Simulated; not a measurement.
**r2SCAN0/cc-pVDZ run of CH5BO2 (SMILES COBO)**

Aim: the vertical ionisation energy of CH5BO2 at r2SCAN0/cc-pVDZ, from 2 runs. 

Program for the calculation: unnamed code.

83 further runs of the same task are left out: 83 set aside as unsound or not needed. Runs told in other sessions of the task aren't counted.

### 1 The molecule

CH5BO2: 9 atoms, total charge 0, spin state singlet. As SMILES, `COBO`. Geometry: relaxed at PBE0-D4/def2-TZVP. This is one conformer, not always the lowest.

Bond lengths: C1–O2 1.410 Å, O2–B3 1.356 Å, B3–O4 1.356 Å, C1–H5 1.094 Å, C1–H6 1.092 Å, C1–H7 1.092 Å, B3–H8 1.199 Å, O4–H9 0.962 Å. Some angles: C1–O2–B3 121.7°, O2–B3–O4 119.6°, O2–C1–H5 111.5°, O2–C1–H6 109.2°, O2–C1–H7 109.3°, O2–B3–H8 121.8°, O4–B3–H8 118.6°, B3–O4–H9 112.1°, H5–C1–H6 109.1°, H5–C1–H7 109.0°.

### 2 The energy at r2SCAN0/cc-pVDZ

molecule.yaml reads:

```yaml
crystal:
  periodic: [false, false, false]
  atoms:
    - {symbol: C, position_ang: [0.281800, 0.801900, -1.057400]}
    - {symbol: O, position_ang: [-0.113500, 0.454800, 0.251000]}
    - {symbol: B, position_ang: [-0.134900, -0.834100, 0.671600]}
    - {symbol: O, position_ang: [-0.524600, -1.118500, 1.938500]}
    - {symbol: H, position_ang: [0.568100, -0.079800, -1.637600]}
    - {symbol: H, position_ang: [1.131400, 1.486400, -1.006200]}
    - {symbol: H, position_ang: [-0.544800, 1.307500, -1.561700]}
    - {symbol: H, position_ang: [0.183900, -1.738400, -0.047600]}
    - {symbol: H, position_ang: [-0.758900, -0.326300, 2.432200]}
basis:
  gaussian:
    orbitals: cc-pVDZ
hamiltonian:
  xc: {name: r2SCAN0}
accuracy: high
output: {orbitals: {seedname: orbitals}}
```

The run is started by

```sh
dft run molecule.yaml --threads 1 --pin off --max-ram 2610MiB --events-out events.jsonl --progress --plain --runs-dir runs
```

The program printed:

```text
Warning: RAYON_NUM_THREADS=1 ignored (pool sized by the plan → 1); use --threads N
Functional definition: r2SCAN0
  name "r2SCAN0"
  parameter a = 0.25
  parameter k0 = 0.174
  parameter k1 = 0.065
  parameter a1 = 4.9479
  exchange = (1 - a)*r2scan_x(k0 = k0, k1 = k1, a1 = a1) + a*exact_x
  correlation = r2scan_c
1902 factors; integrals over basis functions are off by at most 5.7e-9 eV
mean field evaluation 1: about -5883.1037 eV, gradient 5.0e1 eV
mean field evaluation 2: about -5881.3847 eV, gradient 5.9e1 eV
mean field evaluation 4: about -5887.6211 eV, gradient 1.3e0 eV
mean field evaluation 8: about -5887.6246 eV, gradient 3.0e-2 eV
mean field evaluation 16: about -5887.6246 eV, gradient 3.3e-7 eV
mean field -5887.62459865 eV, -216.3662132251 hartree, gradient 5.2e-8 eV, S^2 0.000000; 0 other end points of the search recorded, 0 dependent functions left out
reference -5887.62459923 eV, -216.3662132464 hartree; 16, 16 occupied and 65, 65 virtual orbitals, 1902 factors
Total energy: -5887.62459923 eV, -216.3662132464 hartree
```

Wall time 9 s (1 thread of Arm Neoverse V1, shared host); peak memory 0.28 GiB.

### 3 The doublet cation

run.yaml reads:

```yaml
crystal:
  periodic: [false, false, false]
  atoms:
    - {symbol: C, position_ang: [0.281800, 0.801900, -1.057400]}
    - {symbol: O, position_ang: [-0.113500, 0.454800, 0.251000]}
    - {symbol: B, position_ang: [-0.134900, -0.834100, 0.671600]}
    - {symbol: O, position_ang: [-0.524600, -1.118500, 1.938500]}
    - {symbol: H, position_ang: [0.568100, -0.079800, -1.637600]}
    - {symbol: H, position_ang: [1.131400, 1.486400, -1.006200]}
    - {symbol: H, position_ang: [-0.544800, 1.307500, -1.561700]}
    - {symbol: H, position_ang: [0.183900, -1.738400, -0.047600]}
    - {symbol: H, position_ang: [-0.758900, -0.326300, 2.432200]}
basis:
  gaussian: {orbitals: cc-pVDZ}
total_charge: 1
magnetization: {spin_polarized: true, initial_magnetization: 1}
hamiltonian: {xc: {name: r2SCAN0}}
accuracy: high
output: {orbitals: {seedname: orbitals}}
```

The run is started by

```sh
dft run run.yaml --threads 1 --pin off --max-ram 2610MiB --events-out events.jsonl --progress --plain --runs-dir runs
```

The program printed, shortened:

```text
Warning: RAYON_NUM_THREADS=1 ignored (pool sized by the plan → 1); use --threads N
[... 8 set-up lines as earlier in the session ...]
1901 factors; integrals over basis functions are off by at most 5.7e-9 eV
mean field evaluation 1: about -5864.3369 eV, gradient 5.4e1 eV
mean field evaluation 2: about -5849.5059 eV, gradient 8.3e1 eV
mean field evaluation 4: about -5875.4230 eV, gradient 1.5e1 eV
mean field evaluation 8: about -5876.6833 eV, gradient 1.1e0 eV
mean field evaluation 16: about -5876.7259 eV, gradient 6.4e-2 eV
mean field evaluation 32: about -5876.7267 eV, gradient 1.8e-5 eV
mean field -5876.72671654 eV, -215.9657234445 hartree, gradient 9.5e-8 eV, S^2 0.774280; 2 other end points of the search recorded, 0 dependent functions left out
reference -5876.72671799 eV, -215.9657234977 hartree; 16, 15 occupied and 65, 66 virtual orbitals, 1901 factors
Total energy: -5876.72671799 eV, -215.9657234977 hartree
```

It took 36 s on 1 thread of Arm Neoverse V1, shared host; peak memory 0.46 GiB.

### 4 Outcome

At r2SCAN0/cc-pVDZ:

| quantity | value |
| --- | --- |
| singlet CH5BO2: total energy | -216.36621 Eh |
| singlet CH5BO2: HOMO energy | -8.65 eV |
| singlet CH5BO2: LUMO energy | 1.69 eV |
| singlet CH5BO2: HOMO–LUMO gap | 10.34 eV |
| doublet cation: total energy | -215.96572 Eh |
| doublet cation: HOMO energy (highest over α and β) | -16.30 eV |
| doublet cation: LUMO energy (lowest over α and β) | -13.10 eV |
| doublet cation: ⟨S²⟩ | 0.774 |
| vertical ionisation energy (to the doublet cation) | 10.898 eV |

**Reading.** Removing an electron at fixed nuclei costs 10.90 eV (251 kcal/mol). −ε(HOMO) before ionisation, 8.65 eV, is 2.25 eV below this ionisation energy.
